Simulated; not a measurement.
# Cu27O2 slab: levels of theory

The task, for Cu27O2 slab: compare levels of theory; the runs are relaxing the atoms and single point.

Program: an electronic-structure code. Level of theory: DFT PBE, scalar-relativistic, plane waves, PAW, and further levels as typed in the inputs. These are calculated values, not measurements.

## Step 1: Starting point

Symmetry: Cm, No. 8, monoclinic system. Conventional cell: a = 13.282 Å, b = 7.669 Å, c = 21.174 Å, α = 90.00°, β = 90.00°, γ = 90.00°. Cu (site symmetry m) is surrounded by 9 Cu at 2.56 Å. Cu (site symmetry 1) has 9 Cu at 2.56 Å as nearest neighbours. Cu (site symmetry 1) is surrounded by 12 Cu at 2.56 Å. Cu (site symmetry m) is surrounded by 12 Cu at 2.56 Å. Only part of the 19 independent sites is listed.

Coordinates:

```xyz
29
Lattice="7.6686 0.0000 0.0000 3.8343 6.6412 0.0000 0.0000 0.0000 21.1742" Properties=species:S:1:pos:R:3 pbc="T T T"
Cu    1.2781    0.7379    8.5000
Cu    3.8343    0.7379    8.5000
Cu    6.3905    0.7379    8.5000
Cu    2.5562    2.9516    8.5000
Cu    5.1124    2.9516    8.5000
Cu    7.6686    2.9516    8.5000
Cu    3.8343    5.1654    8.5000
Cu    6.3905    5.1654    8.5000
Cu    8.9467    5.1654    8.5000
Cu    0.0000    1.4758   10.5871
Cu    2.5562    1.4758   10.5871
Cu    5.1124    1.4758   10.5871
Cu    1.2781    3.6895   10.5871
Cu    3.8343    3.6895   10.5871
Cu    6.3905    3.6895   10.5871
Cu    2.5562    5.9033   10.5871
Cu    5.1124    5.9033   10.5871
Cu    7.6686    5.9033   10.5871
Cu    0.0000    0.0000   12.6742
Cu    2.5562    0.0000   12.6742
Cu    5.1124    0.0000   12.6742
Cu    1.2781    2.2137   12.6742
Cu    3.8343    2.2137   12.6742
Cu    6.3905    2.2137   12.6742
Cu    2.5562    4.4275   12.6742
Cu    5.1124    4.4275   12.6742
Cu    7.6686    4.4275   12.6742
O     4.4324    2.2137   14.5242
O     5.7924    2.2137   14.5242
```

## Step 2: Relaxing the atoms: Cu27O2 slab, moments ++

Contents of input.yaml:

```yaml
crystal:
  lattice:
    - [7.668573042, 0.0, 0.0]
    - [3.834286521, 6.6411790651, 0.0]
    - [0.0, 0.0, 21.1742424462]
  atoms:
    - { symbol: Cu, position: [0.1111111111, 0.1111111111, 0.4014311266] }
    - { symbol: Cu, position: [0.4444444444, 0.1111111111, 0.4014311266] }
    - { symbol: Cu, position: [0.7777777778, 0.1111111111, 0.4014311266] }
    - { symbol: Cu, position: [0.1111111111, 0.4444444444, 0.4014311266] }
    - { symbol: Cu, position: [0.4444444444, 0.4444444444, 0.4014311266] }
    - { symbol: Cu, position: [0.7777777778, 0.4444444444, 0.4014311266] }
    - { symbol: Cu, position: [0.1111111111, 0.7777777778, 0.4014311266] }
    - { symbol: Cu, position: [0.4444444444, 0.7777777778, 0.4014311266] }
    - { symbol: Cu, position: [0.7777777778, 0.7777777778, 0.4014311266] }
    - { symbol: Cu, position: [-0.1111111111, 0.2222222222, 0.5] }
    - { symbol: Cu, position: [0.2222222222, 0.2222222222, 0.5] }
    - { symbol: Cu, position: [0.5555555556, 0.2222222222, 0.5] }
    - { symbol: Cu, position: [-0.1111111111, 0.5555555556, 0.5] }
    - { symbol: Cu, position: [0.2222222222, 0.5555555556, 0.5] }
    - { symbol: Cu, position: [0.5555555556, 0.5555555556, 0.5] }
    - { symbol: Cu, position: [-0.1111111111, 0.8888888889, 0.5] }
    - { symbol: Cu, position: [0.2222222222, 0.8888888889, 0.5] }
    - { symbol: Cu, position: [0.5555555556, 0.8888888889, 0.5] }
    - { symbol: Cu, position: [0.0, 0.0, 0.5985688734] }
    - { symbol: Cu, position: [0.3333333333, 0.0, 0.5985688734] }
    - { symbol: Cu, position: [0.6666666667, 0.0, 0.5985688734] }
    - { symbol: Cu, position: [0.0, 0.3333333333, 0.5985688734] }
    - { symbol: Cu, position: [0.3333333333, 0.3333333333, 0.5985688734] }
    - { symbol: Cu, position: [0.6666666667, 0.3333333333, 0.5985688734] }
    - { symbol: Cu, position: [0.0, 0.6666666667, 0.5985688734] }
    - { symbol: Cu, position: [0.3333333333, 0.6666666667, 0.5985688734] }
    - { symbol: Cu, position: [0.6666666667, 0.6666666667, 0.5985688734] }
    - { symbol: O, position: [0.4113263972, 0.3333333333, 0.6859391774], spin: 0.5 }
    - { symbol: O, position: [0.5886736028, 0.3333333333, 0.6859391774], spin: 0.5 }
magnetization:
  spin_polarized: true
scf:
  occupations: { method: gaussian, width: 0.1 }
output:
  forces: true
  populations: true
  write_density: true
  write_potential: true
  elf: true
  volumetric_format: npy
hamiltonian:
  xc: pbe
kpoints:
  mp_grid: { grid: [3, 3, 1] }
efield:
  axis: 3
  dipole_correction: true
relax:
  f_tol: 0.02
  max_steps: 80
  constraints: [{ sites: [0, 1, 2, 3, 4, 5, 6, 7, 8] }]
```

Run with:

```sh
dft run input.yaml --threads 8 --pin off --max-ram 24576MiB --backend cpu --events-out ev --progress --plain --runs-dir out
```

Output, shortened:

```text
Warning: RAYON_NUM_THREADS=8 ignored (pool sized by the plan → 8); use --threads N
[...]
Pseudopotentials: kind: paw
Pseudopotential: Cu, paw, valence charge 19, recommended cutoff 420 eV (normal), Cu.paw
Pseudopotential: O, paw, valence charge 6, recommended cutoff 420 eV (normal), O.paw
Functional definition: PBE
[...]
Crystal: 29 atoms, lattice volume = 1078.370 Å³
Basis set: ecut = 420 eV, 21041 PW (Γ), exchange–correlation on 108×108×288 points (8 copies of the dense FFT grid, shifted against one another)
Bands: 316, of which v1, the nominal top of the filled ones, is band 263 counted from 1 (262 counted from 0)
Symmetry: 2 space group operations
k-points: 4 of 9 (time reversal used)
[...]
Starting moments: Σ|m| = 1 μB on 2 of 29 sites
[...]
SCF iter   1: F=—  HF=-180026.430584 eV  |F-HF|=—  |Δ(HF+E_count)|=         —  Δρ=7.26e-2 (↑7.05e-2 ↓7.26e-2)  dr2=1.46e2  dr2_m=3.87e-1  M=0.054 μB ∫|m|=0.166 μB  β_m=0.30  ethr=3.10e-3  p=0.000 e·Å  D=1.12e-5 V/Å  ΔV_dip=-0.00 eV  dr2_dipole=1.76e0  V_vac-E_F(+/−)=4.38/4.38 eV  [...]
spin=Collinear: LDOS preconditioning applied to the charge; magnetization (m = ρ↑ − ρ↓) channel mixes plain (no charge-response kernel on spin).
[...]
spin=Collinear: Resta preconditioning applied to the charge; magnetization (m = ρ↑ − ρ↓) channel mixes plain (no charge-response kernel on spin).
[...]
spin-set hold released at iteration 12 (site moments contracting): the magnetisation degrees of freedom join the quasi-Newton model from the next iteration; the mixer history was flushed
[...]
density mixer auto → broyden: no gap read (density of states about μ 0.75 of a free-electron gas's, 250 screened modes)
[...]
WARN: the starting moments were not kept: the SCF closed with an absolute magnetisation of 4.4e-3 μB, where they sum to 1 μB in size (2 sites). That is at most 0.1 of that sum. Measured as dr2_m measures the in/out step, that magnetisation stands 5.2e-6 eV from none, at or under the [...]
WARN: The output density's exchange-correlation potential varies sharply where the density is thin. Do not read a vacuum level from v_tot or v_xc, or from such a field of the output density. On a cell that repeats whose density bears no net charge and no dipole along the vacuum's axis use [...]
    - { symbol: Cu, position: [0.6686370209181667, -0.00394070850300014, 0.5959617390685991] }
    - { symbol: Cu, position: [-0.00010903638099865609, 0.3335514060953307, 0.595968528656762] }
    - { symbol: Cu, position: [0.32925412662819536, 0.3264610534074298, 0.599228731694719] }
    - { symbol: Cu, position: [0.6776181532977079, 0.3264610534074298, 0.599228731694719] }
    - { symbol: Cu, position: [-0.0045058812931316194, 0.6703907659507887, 0.5969479331446345] }
    - { symbol: Cu, position: [0.3266325158626513, 0.6800683016080309, 0.6031063018178708] }
    - { symbol: Cu, position: [0.667448448675676, 0.6703907659507887, 0.5969479331446345] }
    - { symbol: O, position: [0.3297347459658617, 0.48035708700678575, 0.672081928735319] }
    - { symbol: O, position: [0.5232415003606857, 0.48035708700678575, 0.672081928735319] }
--- Löwdin populations: 29 sites ---
  site symbol       q [e]    m [muB]
     0     Cu     18.8308    -0.0000
     1     Cu     18.8730    -0.0000
     2     Cu     18.8730    -0.0000
     3     Cu     18.8691    -0.0000
     4     Cu     18.8758    -0.0000
     5     Cu     18.8691    -0.0000
     6     Cu     18.8734    -0.0000
     7     Cu     18.8734    -0.0000
     8     Cu     18.8590    -0.0000
     9     Cu     18.8359    -0.0000
    10     Cu     18.8359    -0.0000
    11     Cu     18.8333    -0.0000
    12     Cu     18.8363    -0.0000
    13     Cu     18.8426    -0.0000
    14     Cu     18.8426    -0.0000
    15     Cu     18.8623    -0.0000
    16     Cu     18.8213    -0.0000
    17     Cu     18.8623    -0.0000
    18     Cu     18.8549    -0.0000
    19     Cu     18.8549    -0.0000
    20     Cu     18.8494    -0.0000
    21     Cu     18.8694    -0.0000
    22     Cu     18.6224    -0.0000
    23     Cu     18.6224    -0.0000
    24     Cu     18.7878    -0.0000
    25     Cu     18.5663     0.0000
    26     Cu     18.7878    -0.0000
    27      O      6.4780     0.0000
    28      O      6.4780     0.0000
  spilling = 0.007351 (of n_electrons = 525.000000)
```

Run time: 14 min. Hardware: 8 threads of Intel Xeon Platinum 8375C at 2.90GHz (Ice Lake), shared host; peak memory 12 GiB.

The steps of the relaxation:

| step | E - E(step 1) (eV/cell) | largest force component (eV/Å) |
| --- | --- | --- |
| 1 | 0.0000 | 0.5949 |
| 2 | -0.0361 | 0.3870 |
| 3 | -0.0734 | 0.1056 |
| 4 | -0.0867 | 0.0730 |
| 5 | -0.1194 | 0.2995 |
| 6 | -0.1484 | 0.2621 |
| 7 | -0.1922 | 0.2219 |
| 8 | -0.2867 | 0.3722 |
| 9 | -0.2985 | 0.4662 |
| 10 | -0.3279 | 0.0306 |
| 11 | -0.3279 | 0.0310 |
| 12 | -0.3281 | 0.0182 |

Step 1 is the start.

The cell repeats along c, and a dipole correction in the vacuum removes the field between the copies.

Atoms 1, 2, 3, 4, 5, 6, 7, 8, 9, counted from 1, stay fixed.

Per atom:

```
atom  Löwdin electrons
 Cu1             18.83
 Cu2             18.87
 Cu3             18.87
 Cu4             18.87
 Cu5             18.88
 Cu6             18.87
 Cu7             18.87
 Cu8             18.87
 Cu9             18.86
Cu10             18.84
Cu11             18.84
Cu12             18.83
Cu13             18.84
Cu14             18.84
Cu15             18.84
Cu16             18.86
Cu17             18.82
Cu18             18.86
Cu19             18.85
Cu20             18.85
Cu21             18.85
Cu22             18.87
Cu23             18.62
Cu24             18.62
Cu25             18.79
Cu26             18.57
Cu27             18.79
 O28              6.48
 O29              6.48
```

The Löwdin counts miss 3.86 of the 525 electrons, which the atomic orbitals do not span, so they are no charges.

Density in a lattice plane of the grid's cell (edges 7.67 and 21.17 Å, at 0.327 of the third edge), which holds Cu and O.

Ten even steps from ' ' (0.00 e/Å³) to '@' (56.05 e/Å³):
```
                
                
                
                
                
                
                
@@    --  ::..  
                
                
                
                
                
                
                
                
                
                
                
                
```
Columns run along the first of these edges and rows up along the second, over one cell in 8 and 20 even steps from the bottom left corner. Atoms in the plane (fractional): Cu at (0.00, 0.60), Cu at (0.33, 0.60), Cu at (0.68, 0.60), O at (0.48, 0.67).

ELF in the same plane.

Ten even steps from '0' (0.00) to '9' (0.88):
```
00000000
00000000
00000000
00000000
00011000
00089100
12148112
92361532
22222222
32222212
22222222
32122222
22221222
00000000
00000000
00000000
00000000
00000000
00000000
00000000
```
Columns run along the first of these edges and rows up along the second, over one cell in 8 and 20 even steps from the bottom left corner. Atoms in the plane (fractional): Cu at (0.00, 0.60), Cu at (0.33, 0.60), Cu at (0.68, 0.60), O at (0.48, 0.67).

Both are smooth fields of the valence electrons: close to the nuclei they are not physical.

Outside the cores ELF peaks at 0.91 beside O, off the lines to its neighbours, 0.7 Å from O; 0.67 in the shell around O, 0.6 Å from O.

## Step 3: Relaxing the atoms

input.yaml: that of step 2 with these lines changed.

```diff
@@ -33,4 +33,4 @@
     - { symbol: Cu, position: [0.6666666667, 0.6666666667, 0.5985688734] }
-    - { symbol: O, position: [0.4113263972, 0.3333333333, 0.6859391774], spin: 0.5 }
-    - { symbol: O, position: [0.5886736028, 0.3333333333, 0.6859391774], spin: 0.5 }
+    - { symbol: O, position: [0.417846515, 0.3333333333, 0.6930232561], spin: 1.0 }
+    - { symbol: O, position: [0.582153485, 0.3333333333, 0.6930232561], spin: 1.0 }
 magnetization:
@@ -42,6 +42,2 @@
   populations: true
-  write_density: true
-  write_potential: true
-  elf: true
-  volumetric_format: npy
 hamiltonian:
@@ -55,3 +51,7 @@
   f_tol: 0.02
-  max_steps: 80
-  constraints: [{ sites: [0, 1, 2, 3, 4, 5, 6, 7, 8] }]
+  max_steps: 15
+  constraints:
+    - { sites: [0, 1, 2, 3, 4, 5, 6, 7, 8, 9, 10, 11, 12, 13, 14, 15, 16, 17, 18, 19, 20, 21, 22, 23, 24, 25, 26] }
+    - { site: 27, fix: z }
+    - { site: 28, fix: z }
+  escape_saddle: false
```

Run with:

```sh
dft run input.yaml --threads 8 --pin off --max-ram 24576MiB --backend cpu --events-out ev --progress --plain --runs-dir out
```

Output, shortened:

```text
Warning: RAYON_NUM_THREADS=8 ignored (pool sized by the plan → 8); use --threads N
[...]
[... 4 set-up lines as earlier in the session ...]
[...]
Crystal: 29 atoms, lattice volume = 1078.370 Å³
Basis set: ecut = 420 eV, 21041 PW (Γ), exchange–correlation on 108×108×288 points (8 copies of the dense FFT grid, shifted against one another)
Bands: 317, of which v1, the nominal top of the filled ones, is band 263 counted from 1 (262 counted from 0)
[... 1 set-up line as earlier in the session ...]
k-points: 4 of 9 (time reversal used)
[...]
Starting moments: Σ|m| = 2 μB on 2 of 29 sites
[...]
     0     Cu     18.8605    -0.0156
     1     Cu     18.8775    -0.0226
     2     Cu     18.8775    -0.0226
     3     Cu     18.8670    -0.0175
     4     Cu     18.8828    -0.0184
     5     Cu     18.8670    -0.0175
     6     Cu     18.8634    -0.0155
     7     Cu     18.8634    -0.0155
     8     Cu     18.8570    -0.0195
     9     Cu     18.8360    -0.0054
    10     Cu     18.8360    -0.0054
    11     Cu     18.8221    -0.0042
    12     Cu     18.8451    -0.0021
    13     Cu     18.8317    -0.0041
    14     Cu     18.8317    -0.0041
    15     Cu     18.8457    -0.0029
    16     Cu     18.8435    -0.0027
    17     Cu     18.8457    -0.0029
    18     Cu     18.8506    -0.0195
    19     Cu     18.8506    -0.0195
    20     Cu     18.8429    -0.0127
    21     Cu     18.8800    -0.0067
    22     Cu     18.6734     0.0024
    23     Cu     18.6734     0.0024
    24     Cu     18.8473    -0.0206
    25     Cu     18.8440    -0.0170
    26     Cu     18.8473    -0.0206
    27      O      6.2709     0.3732
    28      O      6.2709     0.3732
  spilling = 0.007229 (of n_electrons = 525.000000)
```

Wall time 2.9 min (8 threads of Intel Xeon Platinum 8375C at 2.90GHz (Ice Lake), shared host); peak memory 12 GiB.

Step by step:

```csv
step,E - E(step 1) (eV/cell),largest force component (eV/Å)
1,0.0000,2.9352
2,-0.0722,1.6012
3,-0.1093,0.3020
4,-0.1110,0.0084
5,-0.1110,0.0083
```

Step 1 is the start.

By site:

```
atom  moment in the atom's sphere (μB)  Löwdin electrons
 Cu1                             -0.01             18.86
 Cu2                             -0.01             18.88
 Cu3                             -0.01             18.88
 Cu4                             -0.01             18.87
 Cu5                             -0.02             18.88
 Cu6                             -0.01             18.87
 Cu7                             -0.01             18.86
 Cu8                             -0.01             18.86
 Cu9                             -0.01             18.86
Cu10                             -0.01             18.84
Cu11                             -0.01             18.84
Cu12                             -0.01             18.82
Cu13                              0.00             18.85
Cu14                             -0.01             18.83
Cu15                             -0.01             18.83
Cu16                             -0.01             18.85
Cu17                              0.00             18.84
Cu18                             -0.01             18.85
Cu19                             -0.01             18.85
Cu20                             -0.01             18.85
Cu21                             -0.01             18.84
Cu22                             -0.01             18.88
Cu23                              0.02             18.67
Cu24                              0.02             18.67
Cu25                             -0.01             18.85
Cu26                             -0.01             18.84
Cu27                             -0.01             18.85
 O28                              0.24              6.27
 O29                              0.24              6.27
```

The Löwdin counts miss 3.79 of the 525 electrons, which the atomic orbitals do not span, so they are no charges.

## Step 4: Single point: RPBE

It takes the final geometry of step 3.

input.yaml: that of step 3 with these lines changed.

```diff
@@ -10,3 +10,3 @@
     - { symbol: Cu, position: [0.1111111111, 0.4444444444, 0.4014311266] }
-    - { symbol: Cu, position: [0.4444444444, 0.4444444444, 0.4014311266] }
+    - { symbol: Cu, position: [0.4444444445, 0.4444444444, 0.4014311266] }
     - { symbol: Cu, position: [0.7777777778, 0.4444444444, 0.4014311266] }
@@ -33,4 +33,4 @@
     - { symbol: Cu, position: [0.6666666667, 0.6666666667, 0.5985688734] }
-    - { symbol: O, position: [0.417846515, 0.3333333333, 0.6930232561], spin: 1.0 }
-    - { symbol: O, position: [0.582153485, 0.3333333333, 0.6930232561], spin: 1.0 }
+    - { symbol: O, position: [0.4112887404, 0.3355603689, 0.6930232561], spin: 1.0 }
+    - { symbol: O, position: [0.586484224, 0.3355603689, 0.6930232561], spin: 1.0 }
 magnetization:
@@ -43,3 +43,3 @@
 hamiltonian:
-  xc: pbe
+  xc: rpbe
 kpoints:
@@ -49,9 +49 @@
   dipole_correction: true
-relax:
-  f_tol: 0.02
-  max_steps: 15
-  constraints:
-    - { sites: [0, 1, 2, 3, 4, 5, 6, 7, 8, 9, 10, 11, 12, 13, 14, 15, 16, 17, 18, 19, 20, 21, 22, 23, 24, 25, 26] }
-    - { site: 27, fix: z }
-    - { site: 28, fix: z }
-  escape_saddle: false
```

Run with:

```sh
dft run input.yaml --threads 8 --pin off --max-ram 24576MiB --backend cpu --events-out ev --progress --plain --runs-dir out
```

Output, shortened:

```text
Warning: RAYON_NUM_THREADS=8 ignored (pool sized by the plan → 8); use --threads N
[...]
[... 3 set-up lines as earlier in the session ...]
Functional definition: RPBE
[...]
Crystal: 29 atoms, lattice volume = 1078.370 Å³
Basis set: ecut = 420 eV, 21041 PW (Γ), exchange–correlation on 108×108×288 points (8 copies of the dense FFT grid, shifted against one another)
Bands: 317, of which v1, the nominal top of the filled ones, is band 263 counted from 1 (262 counted from 0)
[... 1 set-up line as earlier in the session ...]
k-points: 4 of 9 (time reversal used)
[...]
Starting moments: Σ|m| = 2 μB on 2 of 29 sites
[...]
     0     Cu     18.8598    -0.0165
     1     Cu     18.8773    -0.0237
     2     Cu     18.8773    -0.0237
     3     Cu     18.8667    -0.0184
     4     Cu     18.8821    -0.0194
     5     Cu     18.8667    -0.0184
     6     Cu     18.8632    -0.0163
     7     Cu     18.8632    -0.0163
     8     Cu     18.8560    -0.0204
     9     Cu     18.8348    -0.0056
    10     Cu     18.8348    -0.0056
    11     Cu     18.8210    -0.0045
    12     Cu     18.8443    -0.0022
    13     Cu     18.8306    -0.0043
    14     Cu     18.8306    -0.0043
    15     Cu     18.8445    -0.0031
    16     Cu     18.8425    -0.0028
    17     Cu     18.8445    -0.0031
    18     Cu     18.8506    -0.0203
    19     Cu     18.8506    -0.0203
    20     Cu     18.8407    -0.0141
    21     Cu     18.8794    -0.0078
    22     Cu     18.6718     0.0020
    23     Cu     18.6718     0.0020
    24     Cu     18.8473    -0.0215
    25     Cu     18.8417    -0.0185
    26     Cu     18.8473    -0.0215
    27      O      6.2756     0.3817
    28      O      6.2756     0.3817
  spilling = 0.007253 (of n_electrons = 525.000000)
```

It took 87 s on 8 threads of Intel Xeon Platinum 8375C at 2.90GHz (Ice Lake), shared host; peak memory 9.8 GiB.

Per atom:

```
atom  moment in the atom's sphere (μB)  Löwdin electrons
 Cu1                             -0.01             18.86
 Cu2                             -0.01             18.88
 Cu3                             -0.01             18.88
 Cu4                             -0.01             18.87
 Cu5                             -0.02             18.88
 Cu6                             -0.01             18.87
 Cu7                             -0.01             18.86
 Cu8                             -0.01             18.86
 Cu9                             -0.01             18.86
Cu10                             -0.01             18.83
Cu11                             -0.01             18.83
Cu12                             -0.01             18.82
Cu13                              0.00             18.84
Cu14                             -0.01             18.83
Cu15                             -0.01             18.83
Cu16                             -0.01             18.84
Cu17                              0.00             18.84
Cu18                             -0.01             18.84
Cu19                             -0.01             18.85
Cu20                             -0.01             18.85
Cu21                             -0.01             18.84
Cu22                             -0.01             18.88
Cu23                              0.02             18.67
Cu24                              0.02             18.67
Cu25                             -0.01             18.85
Cu26                             -0.01             18.84
Cu27                             -0.01             18.85
 O28                              0.24              6.28
 O29                              0.24              6.28
```

The Löwdin counts miss 3.81 of the 525 electrons, which the atomic orbitals do not span, so they are no charges.

(Part 1 of 2 ends here.)
